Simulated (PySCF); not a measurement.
# C6N6Ta (-3): ligand-field states

What do calculations give for the ligand-field states of C6N6Ta (-3)?

Computed with PySCF 2.14.0 and routines of our own; the level stands in each step. Atoms count from 0.

## Step 1: The system as given

13 atoms, charge -3, states of the metal's open shell are computed; geometry from: model geometry, bond lengths from ionic radii.

## Step 2: Ligand-field states: state-averaged CASSCF in water

The job: settings as JSON, then the geometry in Å.

```
{"job": {"kind": "lf", "basis": {"metal": "x2c-TZVPall", "ligand": "x2c-SVPall"}, "nevpt": true, "solvent": "water"}, "charge": -3, "metal": "Ta", "open_shell": "d2"}
Ta     0.000000     0.000000     0.000000
C      0.000000     0.000000     2.120000
N      0.000000     0.000000     3.285000
C      0.000000     0.000000    -2.120000
N      0.000000     0.000000    -3.285000
C      2.120000     0.000000     0.000000
N      3.285000     0.000000     0.000000
C     -2.120000     0.000000     0.000000
N     -3.285000     0.000000     0.000000
C      0.000000     2.120000     0.000000
N      0.000000     3.285000     0.000000
C     -0.000000    -2.120000     0.000000
N     -0.000000    -3.285000     0.000000
```

Level: state-averaged CASSCF of the metal d shell, SC-NEVPT2 on the averaged canonical orbitals, state-interaction spin-orbit coupling.

Launch:

```console
OMP_NUM_THREADS=1 python lf_run.py task.json out
```

One launch serves the whole session: the jobs run in the order shown.

What it wrote:

```text
basis functions 249, electrons 154, active (2e, 5o)
stage 1: DIIS on the effective Fock matrix, level shift 0.30
cycle   1  E = -15994.1833936395  dE = -1.599e+04  max|g| = 1.144e+01
cycle   2  E = -15842.7584244293  dE =  1.514e+02  max|g| = 1.794e+01
cycle   3  E = -14989.0594451244  dE =  8.537e+02  max|g| = 2.911e+01
cycle   4  E = -15884.2959080610  dE = -8.952e+02  max|g| = 1.773e+01
cycle   5  E = -15895.4129315795  dE = -1.112e+01  max|g| = 1.687e+01
cycle   6  E = -15909.8642151664  dE = -1.445e+01  max|g| = 1.610e+01
cycle   7  E = -15908.2791181934  dE =  1.585e+00  max|g| = 1.540e+01
cycle   8  E = -15910.2042515658  dE = -1.925e+00  max|g| = 1.525e+01
cycle   9  E = -15923.5490124984  dE = -1.334e+01  max|g| = 1.476e+01
cycle  10  E = -15936.5050731570  dE = -1.296e+01  max|g| = 1.453e+01
cycle  11  E = -15944.7326085905  dE = -8.228e+00  max|g| = 1.390e+01
...
cycle  95  E = -16155.8548356699  dE = -3.361e-07  max|g| = 9.092e-05
cycle  96  E = -16155.8548359159  dE = -2.460e-07  max|g| = 7.460e-05
cycle  97  E = -16155.8548361352  dE = -2.193e-07  max|g| = 7.528e-05
cycle  98  E = -16155.8548362835  dE = -1.484e-07  max|g| = 6.721e-05
cycle  99  E = -16155.8548363913  dE = -1.078e-07  max|g| = 6.106e-05
cycle 100  E = -16155.8548364550  dE = -6.372e-08  max|g| = 4.371e-05
cycle 101  E = -16155.8548364849  dE = -2.988e-08  max|g| = 2.147e-05
cycle 102  E = -16155.8548364961  dE = -1.124e-08  max|g| = 1.539e-05
cycle 103  E = -16155.8548365013  dE = -5.122e-09  max|g| = 1.045e-05
cycle 104  E = -16155.8548365045  dE = -3.236e-09  max|g| = 1.039e-05
cycle 105  E = -16155.8548365062  dE = -1.713e-09  max|g| = 6.007e-06
converged average energy = -16155.8548365062

 mult deg   label        CASSCF/cm-1   NEVPT2/cm-1
   3   1   3F                  0.0           0.0
   3   1   3F                380.9         182.0
   3   1   3F                306.3         189.8
   1   1   1G               5295.4        3527.6
   1   1   1G               5688.9        3713.4
   1   1   1G               5525.4        3723.3
   1   1   1G               6498.3        4589.2
   1   1   1G               6598.1        4737.6
   1   1   1A1g            14449.4        8878.5
   3   1   3P              36238.2       42874.4
   3   1   3F              36295.2       42876.2
   1   1   1G              36595.2       43015.0
   3   1   3P              36457.3       43076.8
   1   1   1D              36541.0       43098.3
   1   1   1G              36769.4       43199.6
   3   1   3F              39478.4       45752.3
   1   1   1G              40989.2       45833.0
   3   1   3P              39268.5       45834.3
   3   1   3F              40690.7       45878.3
   1   1   1G              43785.7       46195.3
   1   1   1G              43178.8       46283.9
   1   1   1A1g           108058.5       77212.0
   1   1   1D              97236.4       79258.6
   3   1   3A2g            95932.5       80129.5
   1   1   1D             106054.3       83064.5

spin-orbit levels / cm-1
      0.00  x1  3F 0.68 3F 0.21 3F 0.08
     19.47  x1  3F 0.54 3F 0.42 1G 0.04
     47.36  x1  3F 0.55 3F 0.42
    103.59  x1  3F 0.48 3F 0.48 1G 0.04
    129.68  x1  3F 0.55 3F 0.41
   1469.61  x1  3F 0.56 3F 0.44
   1471.59  x1  3F 0.56 3F 0.44
   1559.02  x1  3F 0.50 3F 0.50
   1728.27  x1  3F 0.34 3F 0.34 3F 0.27
   4459.57  x1  1G 0.96
   4634.87  x1  1G 0.96
   4645.07  x1  1G 0.96
   5482.65  x1  1G 0.97
   5625.35  x1  1G 0.97
  10022.46  x1  1A1g 0.95
  42984.03  x1  3P 0.51 3F 0.49
  42984.04  x1  3P 0.51 3F 0.49
  43037.24  x1  3F 0.69 1G 0.24 3P 0.08
  43048.12  x1  3P 0.71 3P 0.16 1D 0.12
  43115.09  x1  3P 0.62 3F 0.20 3P 0.18
  43157.23  x1  3P 0.56 1G 0.42
  43188.91  x1  1G 0.58 3F 0.21 3P 0.20
  43199.51  x1  1D 0.52 3P 0.48
  44951.04  x1  3P 0.38 3P 0.31 3F 0.31
  44996.28  x1  3P 0.36 1G 0.34 3F 0.29
  44999.99  x1  1G 0.41 3P 0.29 3F 0.29
  45024.64  x1  1D 0.36 3P 0.35 3P 0.29
  45886.95  x1  3F 0.68 1G 0.16 3P 0.15
  45892.16  x1  3F 0.67 3P 0.25 3F 0.08
  45916.58  x1  3F 0.61 3F 0.38
```

Run time: 2.5 min. Hardware: 1 thread of Arm Neoverse V2, shared host; peak memory 0.85 GiB.

Warnings kept with the result: an active orbital is not mainly the metal shell; spin Hamiltonian not valid, low-lying orbital states.

An active orbital is only 0 % metal, under the run's own bar for a metal shell, so levels, ζ, ground spin and magnetism of this run may not be those of the metal's shell and are not read here.

## Step 3: Ligand-field states: state-averaged CASSCF (axial bond length × 0.9) in water

The job: settings as JSON, then the geometry in Å.

```
{"job": {"kind": "lf", "basis": {"metal": "x2c-TZVPall", "ligand": "x2c-SVPall"}, "nevpt": true, "solvent": "water", "reuse": true}, "charge": -3, "metal": "Ta", "open_shell": "d2"}
Ta     0.000000     0.000000     0.000000
C      0.000000     0.000000     1.908000
N      0.000000     0.000000     3.073000
C      0.000000     0.000000    -1.908000
N      0.000000     0.000000    -3.073000
C      2.120000     0.000000     0.000000
N      3.285000     0.000000     0.000000
C     -2.120000     0.000000     0.000000
N     -3.285000     0.000000     0.000000
C      0.000000     2.120000     0.000000
N      0.000000     3.285000     0.000000
C     -0.000000    -2.120000     0.000000
N     -0.000000    -3.285000     0.000000
```

With the program's defaults for keys left out, this is: state-averaged CASSCF of the metal d shell, SC-NEVPT2 on the averaged canonical orbitals, state-interaction spin-orbit coupling.

What it wrote:

```text
basis functions 249, electrons 154, active (2e, 5o)
start from the orbitals of the previous structure
stage 1: DIIS on the effective Fock matrix, level shift 0.30
cycle   1  E = -16140.1201355559  dE = -1.614e+04  max|g| = 1.458e+02
cycle   2  E = -16154.2452154688  dE = -1.413e+01  max|g| = 6.824e-01
cycle   3  E = -16153.7042102582  dE =  5.410e-01  max|g| = 2.699e-01
cycle   4  E = -16153.8287815389  dE = -1.246e-01  max|g| = 1.202e-01
cycle   5  E = -16153.8825076833  dE = -5.373e-02  max|g| = 2.169e-01
cycle   6  E = -16154.1826913329  dE = -3.002e-01  max|g| = 4.302e-01
cycle   7  E = -16154.3039353500  dE = -1.212e-01  max|g| = 2.478e-01
cycle   8  E = -16154.4958188092  dE = -1.919e-01  max|g| = 5.037e-01
cycle   9  E = -16154.7747148701  dE = -2.789e-01  max|g| = 4.174e-01
cycle  10  E = -16154.9709120542  dE = -1.962e-01  max|g| = 2.225e-01
...
cycle  88  E = -16155.7630039556  dE = -1.539e-08  max|g| = 1.648e-05
cycle  89  E = -16155.7630039716  dE = -1.602e-08  max|g| = 2.128e-05
cycle  90  E = -16155.7630039890  dE = -1.742e-08  max|g| = 3.534e-05
cycle  91  E = -16155.7630040109  dE = -2.184e-08  max|g| = 3.001e-05
cycle  92  E = -16155.7630040406  dE = -2.969e-08  max|g| = 2.759e-05
cycle  94  E = -16155.7630040569  dE = -1.629e-08  max|g| = 2.497e-05
cycle  95  E = -16155.7630040730  dE = -1.614e-08  max|g| = 1.953e-05
cycle  96  E = -16155.7630040778  dE = -4.849e-09  max|g| = 2.587e-05
cycle  97  E = -16155.7630040844  dE = -6.583e-09  max|g| = 1.381e-05
cycle  98  E = -16155.7630040895  dE = -5.053e-09  max|g| = 1.131e-05
cycle  99  E = -16155.7630040906  dE = -1.135e-09  max|g| = 8.044e-06
converged average energy = -16155.7630040906

 mult deg   label        CASSCF/cm-1   NEVPT2/cm-1
   3   1   3A2g                0.0           0.0
   3   2   3Eg              2724.8        1169.8
   1   1   1B2g             4627.2        3232.4
   1   1   1B1g             5431.9        3954.7
   1   2   1Eg              7456.2        4221.8
   1   1   1A1g             8489.6        5556.5
   1   1   1A1g            17283.3        9389.6
   3   2   3Eg             36469.5       41873.5
   1   2   1Eg             36773.0       42000.7
   3   1   3B2g            38838.2       44123.7
   1   1   1B2g            39148.1       44240.2
   3   2   3Eg             40694.7       45927.0
   1   2   1Eg             43161.4       46147.8
   3   1   3A2g            43708.9       47638.7
   1   1   1A2g            44283.7       47712.2
   1   1   1A1g            94559.6       77815.8
   3   1   3B1g            94232.3       79357.5
   1   1   1B1g           105579.9       82552.7
   1   1   1A1g           106938.0      120047.5

spin-orbit levels / cm-1
      0.00  x1  3A2g 0.87 3Eg 0.11
     87.96  x1  3A2g 0.81 3Eg 0.16
     88.01  x1  3A2g 0.81 3Eg 0.16
    823.98  x1  3Eg 0.92 1B2g 0.08
    868.76  x1  3Eg 0.95 1B1g 0.05
   1829.33  x1  3Eg 0.82 3A2g 0.17
   1829.67  x1  3Eg 0.82 3A2g 0.17
   2134.80  x1  3Eg 0.85 3A2g 0.10 1A1g 0.03
   2180.72  x1  3Eg 1.00
   3916.43  x1  1B2g 0.92 3Eg 0.08
   4593.88  x1  1B1g 0.95 3Eg 0.05
   4822.94  x1  1Eg 0.96
   4823.34  x1  1Eg 0.96
   6214.75  x1  1A1g 0.96 3A2g 0.03
  10126.26  x1  1A1g 0.96 3Eg 0.03
  41762.01  x2  3Eg 1.00
  41821.08  x1  3Eg 0.57 1Eg 0.43
  41821.11  x1  3Eg 0.57 1Eg 0.43
  42552.78  x1  3Eg 0.86 3B2g 0.14
  42568.48  x1  3Eg 0.87 1B2g 0.13
  42611.61  x1  1Eg 0.49 3Eg 0.36 3B2g 0.15
  42611.64  x1  1Eg 0.50 3Eg 0.36 3B2g 0.15
  44904.99  x1  3B2g 0.86 3Eg 0.14
  44914.23  x2  3B2g 0.85 1Eg 0.08 3Eg 0.07
  45005.87  x1  1B2g 0.87 3Eg 0.13
  45815.51  x2  3Eg 1.00
  45910.72  x1  3Eg 0.63 1Eg 0.37
  45911.69  x1  3Eg 0.63 1Eg 0.37
  46512.65  x1  3Eg 0.79 3A2g 0.21
  46526.38  x1  3Eg 0.79 1A2g 0.20
```

It took 2.2 min on 1 thread of Arm Neoverse V2, shared host; peak memory 0.84 GiB.

Warnings kept with the result: an active orbital is not mainly the metal shell.

An active orbital is only 0 % metal, under the run's own bar for a metal shell, so levels, ζ, ground spin and magnetism of this run may not be those of the metal's shell and are not read here.

## Step 4: Ligand-field states: state-averaged CASSCF (axial bond length × 0.95) in water

Settings changed since step 3:

```diff
@@ -2,6 +2,6 @@
 Ta     0.000000     0.000000     0.000000
-C      0.000000     0.000000     1.908000
-N      0.000000     0.000000     3.073000
-C      0.000000     0.000000    -1.908000
-N      0.000000     0.000000    -3.073000
+C      0.000000     0.000000     2.014000
+N      0.000000     0.000000     3.179000
+C      0.000000     0.000000    -2.014000
+N      0.000000     0.000000    -3.179000
 C      2.120000     0.000000     0.000000
```

Level: state-averaged CASSCF of the metal d shell, SC-NEVPT2 on the averaged canonical orbitals, state-interaction spin-orbit coupling.

What it wrote:

```text
basis functions 249, electrons 154, active (2e, 5o)
start from the orbitals of the previous structure
stage 1: DIIS on the effective Fock matrix, level shift 0.30
cycle   1  E = -16144.7417131502  dE = -1.614e+04  max|g| = 1.284e+02
cycle   2  E = -16153.5621450184  dE = -8.820e+00  max|g| = 5.645e-01
cycle   3  E = -16153.9073775460  dE = -3.452e-01  max|g| = 1.612e-01
cycle   4  E = -16153.9986451130  dE = -9.127e-02  max|g| = 1.863e-01
cycle   5  E = -16154.0661777874  dE = -6.753e-02  max|g| = 8.630e-02
cycle   6  E = -16154.0973608434  dE = -3.118e-02  max|g| = 8.060e-02
cycle   7  E = -16154.1196436528  dE = -2.228e-02  max|g| = 7.320e-02
cycle   8  E = -16154.1446000819  dE = -2.496e-02  max|g| = 8.057e-02
cycle   9  E = -16154.2990363786  dE = -1.544e-01  max|g| = 2.049e-01
cycle  10  E = -16154.3540257084  dE = -5.499e-02  max|g| = 4.375e-01
...
cycle  75  E = -16155.8230857415  dE = -3.342e-06  max|g| = 2.193e-04
cycle  76  E = -16155.8230871859  dE = -1.444e-06  max|g| = 2.288e-04
cycle  77  E = -16155.8230879923  dE = -8.064e-07  max|g| = 2.104e-04
cycle  78  E = -16155.8230883295  dE = -3.372e-07  max|g| = 1.463e-04
cycle  79  E = -16155.8230884576  dE = -1.281e-07  max|g| = 6.506e-05
cycle  80  E = -16155.8230884974  dE = -3.978e-08  max|g| = 2.859e-05
cycle  82  E = -16155.8230885084  dE = -1.102e-08  max|g| = 2.432e-05
cycle  83  E = -16155.8230885167  dE = -8.349e-09  max|g| = 1.117e-05
cycle  84  E = -16155.8230885199  dE = -3.198e-09  max|g| = 1.397e-05
cycle  85  E = -16155.8230885216  dE = -1.606e-09  max|g| = 1.072e-05
cycle  86  E = -16155.8230885225  dE = -9.786e-10  max|g| = 4.288e-06
converged average energy = -16155.8230885225

 mult deg   label        CASSCF/cm-1   NEVPT2/cm-1
   3   1   3A2g                0.0           0.0
   3   1   3T1g             1259.9         534.2
   3   1   3T1g             1295.2         568.7
   1   1   1B2g             4968.7        3371.6
   1   1   1T2g             6301.0        3836.2
   1   1   1T2g             6367.1        3955.9
   1   1   1Eg              5855.2        4166.6
   1   1   1A1g             7791.6        5175.0
   1   1   1A1g            15001.6        8885.6
   3   1   3T1g            36194.6       42266.5
   3   1   3T1g            36215.1       42300.4
   1   1   1T1g            36528.7       42424.1
   1   1   1T1g            36445.8       42450.1
   3   1   3B2g            37145.8       43270.0
   1   1   1B2g            37467.4       43395.1
   3   1   3T2g            39729.0       45750.5
   3   1   3T2g            40021.3       45768.6
   1   1   1T2g            43217.1       46119.9
   1   1   1T1g            41851.8       46151.3
   1   1   1T1g            43842.4       46390.6
   3   1   3T1g            41709.5       46416.8
   1   1   1A1g           107198.7       73321.1
   1   1   1A1g            95641.6       77857.0
   3   1   3B1g            94768.2       79653.7
   1   1   1B1g           105402.8       82592.9

spin-orbit levels / cm-1
      0.00  x1  3A2g 0.78 3T1g 0.11 3T1g 0.09
     42.30  x1  3A2g 0.66 3T1g 0.30
     46.82  x1  3A2g 0.67 3T1g 0.30 1T2g 0.04
    341.80  x1  3T1g 0.49 3T1g 0.46 1B2g 0.05
    376.74  x1  3T1g 0.48 3T1g 0.48 1Eg 0.04
   1512.38  x1  3T1g 0.67 3A2g 0.33
   1534.63  x1  3T1g 0.68 3A2g 0.32
   1739.35  x1  3T1g 0.51 3T1g 0.49
   1811.26  x1  3T1g 0.39 3T1g 0.37 3A2g 0.18
   4164.94  x1  1B2g 0.95
   4594.87  x1  1T2g 0.96
   4710.48  x1  1T2g 0.96
   4924.22  x1  1Eg 0.96
   5916.00  x1  1A1g 0.97
   9841.41  x1  1A1g 0.95
  42276.50  x1  3T1g 0.52 3T1g 0.48
  42276.51  x1  3T1g 0.52 3T1g 0.48
  42330.36  x1  3T1g 0.61 1T1g 0.39
  42361.03  x1  3T1g 0.60 1T1g 0.39
  42787.07  x1  3B2g 0.39 3T1g 0.33 3T1g 0.29
  42827.06  x1  3T1g 0.25 3B2g 0.24 1T1g 0.24
  42837.99  x1  3T1g 0.26 1B2g 0.21 3T1g 0.20
  42848.77  x1  3B2g 0.41 1T1g 0.38 3T1g 0.20
  44544.91  x1  3B2g 0.61 3T1g 0.20 3T1g 0.19
  44569.84  x1  3B2g 0.59 1T1g 0.22 3T1g 0.19
  44582.27  x1  3B2g 0.58 1T1g 0.22 3T1g 0.19
  44623.97  x1  1B2g 0.64 3T1g 0.18 3T1g 0.18
  45752.33  x1  3T2g 0.52 3T2g 0.48
  45752.35  x1  3T2g 0.51 3T2g 0.49
  45884.51  x1  3T2g 0.73 1T2g 0.22 3T1g 0.05
```

Run time: 2 min. Hardware: 1 thread of Arm Neoverse V2, shared host; peak memory 0.84 GiB.

Warnings kept with the result: an active orbital is not mainly the metal shell.

An active orbital is only 0 % metal, under the run's own bar for a metal shell, so levels, ζ, ground spin and magnetism of this run may not be those of the metal's shell and are not read here.

## Step 5: Ligand-field states: state-averaged CASSCF (axial bond length × 1.05) in water

Settings changed since step 4:

```diff
@@ -2,6 +2,6 @@
 Ta     0.000000     0.000000     0.000000
-C      0.000000     0.000000     2.014000
-N      0.000000     0.000000     3.179000
-C      0.000000     0.000000    -2.014000
-N      0.000000     0.000000    -3.179000
+C      0.000000     0.000000     2.226000
+N      0.000000     0.000000     3.391000
+C      0.000000     0.000000    -2.226000
+N      0.000000     0.000000    -3.391000
 C      2.120000     0.000000     0.000000
```

Level: state-averaged CASSCF of the metal d shell, SC-NEVPT2 on the averaged canonical orbitals, state-interaction spin-orbit coupling.

What it wrote:

```text
basis functions 249, electrons 154, active (2e, 5o)
start from the orbitals of the previous structure
stage 1: DIIS on the effective Fock matrix, level shift 0.30
cycle   1  E = -16143.3588435880  dE = -1.614e+04  max|g| = 1.255e+02
cycle   2  E = -16153.6458131731  dE = -1.029e+01  max|g| = 5.351e-01
cycle   3  E = -16154.0314105087  dE = -3.856e-01  max|g| = 1.751e-01
cycle   4  E = -16153.9992476778  dE =  3.216e-02  max|g| = 1.425e-01
cycle   5  E = -16154.0779798511  dE = -7.873e-02  max|g| = 1.739e-01
cycle   6  E = -16154.2040608691  dE = -1.261e-01  max|g| = 2.574e-01
cycle   7  E = -16154.1836000499  dE =  2.046e-02  max|g| = 3.444e-01
cycle   8  E = -16154.4062927771  dE = -2.227e-01  max|g| = 7.229e-01
cycle   9  E = -16154.7173452434  dE = -3.111e-01  max|g| = 6.028e-01
cycle  10  E = -16154.8678267559  dE = -1.505e-01  max|g| = 3.959e-01
...
cycle 109  E = -16155.8676290819  dE = -2.502e-07  max|g| = 7.445e-05
cycle 110  E = -16155.8676294499  dE = -3.681e-07  max|g| = 8.802e-05
cycle 112  E = -16155.8676296544  dE = -2.045e-07  max|g| = 6.916e-05
cycle 113  E = -16155.8676298328  dE = -1.783e-07  max|g| = 7.937e-05
cycle 114  E = -16155.8676299092  dE = -7.642e-08  max|g| = 5.069e-05
cycle 115  E = -16155.8676300224  dE = -1.132e-07  max|g| = 9.004e-05
cycle 116  E = -16155.8676301667  dE = -1.443e-07  max|g| = 1.048e-04
cycle 117  E = -16155.8676302670  dE = -1.004e-07  max|g| = 6.698e-05
cycle 118  E = -16155.8676303518  dE = -8.480e-08  max|g| = 3.023e-05
cycle 119  E = -16155.8676304168  dE = -6.491e-08  max|g| = 4.402e-05
cycle 120  E = -16155.8676304748  dE = -5.803e-08  max|g| = 4.730e-05
not converged, last average energy = -16155.8676304748

 mult deg   label        CASSCF/cm-1   NEVPT2/cm-1
   3   1   3T1g                0.0           0.0
   3   1   3T1g              306.6         133.6
   3   1   3A2g             1080.1         406.6
   1   1   1T2g             5467.1        3744.8
   1   1   1T2g             5852.3        3872.9
   1   1   1T2g             6703.6        4151.8
   1   1   1Eg              5896.9        4396.8
   1   1   1B1g             7720.2        5204.8
   1   1   1A1g            15375.8        9304.9
   3   1   3B2g            36756.9       43480.9
   1   1   1B2g            37012.1       43699.0
   3   1   3T1g            37194.1       43991.8
   3   1   3T1g            37361.5       44113.9
   1   1   1T1g            37578.3       44171.3
   1   1   1T1g            37725.7       44264.3
   3   1   3T1g            39049.4       45938.0
   3   1   3T2g            40109.5       46271.5
   1   1   1T1g            42084.3       46276.6
   3   1   3T2g            40646.5       46424.5
   1   1   1T2g            41399.2       46426.7
   1   1   1T2g            44098.1       46909.6
   1   1   1A1g            99265.2       80909.8
   1   1   1A1g           110308.6       82022.3
   3   1   3B1g            97898.4       83532.6
   1   1   1B1g           108482.4       84652.6

spin-orbit levels / cm-1
      0.00  x1  3T1g 0.61 3T1g 0.34 1T2g 0.03
     36.54  x1  3T1g 0.53 3T1g 0.44
    111.16  x1  3T1g 0.61 3A2g 0.35 1T2g 0.04
    185.65  x1  3T1g 0.55 3A2g 0.40 1T2g 0.04
    233.67  x1  3A2g 0.52 3T1g 0.35 3T1g 0.09
   1513.25  x1  3T1g 0.54 3T1g 0.46
   1664.05  x1  3A2g 0.62 3T1g 0.38
   1718.27  x1  3A2g 0.58 3T1g 0.41
   1867.44  x1  3A2g 0.42 3T1g 0.29 3T1g 0.24
   4727.36  x1  1T2g 0.96
   4846.29  x1  1T2g 0.96
   5108.99  x1  1T2g 0.96
   5360.25  x1  1Eg 0.96
   6129.58  x1  1B1g 0.98
  10501.35  x1  1A1g 0.95
  43763.50  x1  3B2g 0.77 3T1g 0.15 3T1g 0.08
  43773.00  x1  3B2g 0.77 3T1g 0.18 1T1g 0.05
  43784.50  x1  3B2g 0.79 3T1g 0.12 1T1g 0.09
  43928.60  x1  1B2g 0.72 3T1g 0.20 3T1g 0.07
  44170.96  x1  3T1g 0.51 3T1g 0.49
  44173.06  x1  3T1g 0.53 3T1g 0.45
  44246.16  x1  1T1g 0.49 3T1g 0.49
  44260.44  x1  3T1g 0.50 1T1g 0.50
  45993.81  x1  3T1g 0.41 3T1g 0.36 3B2g 0.22
  46044.11  x1  3T1g 0.39 3T1g 0.34 1B2g 0.25
  46059.50  x1  1T1g 0.45 3T1g 0.34 3B2g 0.21
  46063.52  x1  1T1g 0.40 3T1g 0.38 3B2g 0.20
  46178.00  x1  3T1g 0.73 3T2g 0.20 3T2g 0.07
  46178.15  x1  3T1g 0.73 3T2g 0.20 1T2g 0.07
  46189.11  x1  3T1g 0.73 1T1g 0.17 3T2g 0.09
```

It took 2.6 min on 1 thread of Arm Neoverse V2, shared host; peak memory 0.84 GiB.

Diagnosis: The run did not converge. Numbers from the part that failed are no properties of the molecule.

(Continued in part 2 of 2.)
